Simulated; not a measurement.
**MoRh: further runs on the relaxed cell**

Program: an electronic-structure code. Level of theory: DFT PBE, scalar-relativistic, plane waves, PAW. These are calculated values, not measurements.

## (1) Starting point

It takes space group P-6m2 (No. 187, hexagonal). Conventional cell: a = 2.777 Å, b = 2.777 Å, c = 4.431 Å, α = 90.00°, β = 90.00°, γ = 120.00°. Around Mo (site symmetry -6m2) lie 6 Rh at 2.73 Å and 6 Mo at 2.78 Å. Rh (site symmetry -6m2) has 6 Mo at 2.73 Å and 6 Rh at 2.78 Å as nearest neighbours.

As a file:

```
CELL_PARAMETERS angstrom
2.77687 0.00000 0.00000
-1.38844 2.40484 0.00000
0.00000 0.00000 4.43067
ATOMIC_POSITIONS crystal
Mo 0.00000 0.00000 0.50000
Rh 0.33333 0.66667 0.00000
```

It goes back to a database entry, which need not be the stable form.

It is the result of an earlier relaxation at this level (volume 14.79 Å³/atom; gap on the mesh: none (metal)).

## (2) The same geometry with HSE06

File input.yaml:

```yaml
crystal:
  lattice:
    - [2.7768738865, 0.0, 0.0]
    - [-1.3884369432, 2.4048433288, 0.0]
    - [0.0, 0.0, 4.4306657546]
  atoms:
    - { symbol: Mo, position: [0.0, 0.0, 0.5] }
    - { symbol: Rh, position: [0.3333333333, 0.6666666667, 0.0] }
basis:
  ecutwfc: 420
kpoints:
  mp_grid: { grid: [12, 12, 6] }
  band_path:
    path:
      - [[0.0, 0.0, 0.0], [0.5, 0.0, 0.0], [0.33333333, 0.33333333, 0.0], [0.0, 0.0, 0.0], [0.0, 0.0, 0.5], [0.5, 0.0, 0.5], [0.33333333, 0.33333333, 0.5], [0.0, 0.0, 0.5]]
      - [[0.5, 0.0, 0.5], [0.5, 0.0, 0.0]]
      - [[0.33333333, 0.33333333, 0.5], [0.33333333, 0.33333333, 0.0]]
    npoints: 4
hamiltonian:
  xc: hse06
scf:
  occupations: { method: gaussian, width: 0.1 }
output:
  forces: true
  stress: true
  eigenvalues: true
  populations: true
  dos: { projected: true, de: 0.02 }
  bader: false
  write_density: true
  write_potential: true
  elf: true
  volumetric_format: npy
```

Command:

```
> dft run input.yaml --threads 2 --pin off --max-ram 5120MiB --backend cpu --events-out ev --progress --plain --runs-dir out
```

What time and memory should one allow on 2 threads of Arm Neoverse V1, shared host?

About 11 min, with a peak of 3.9 GiB.
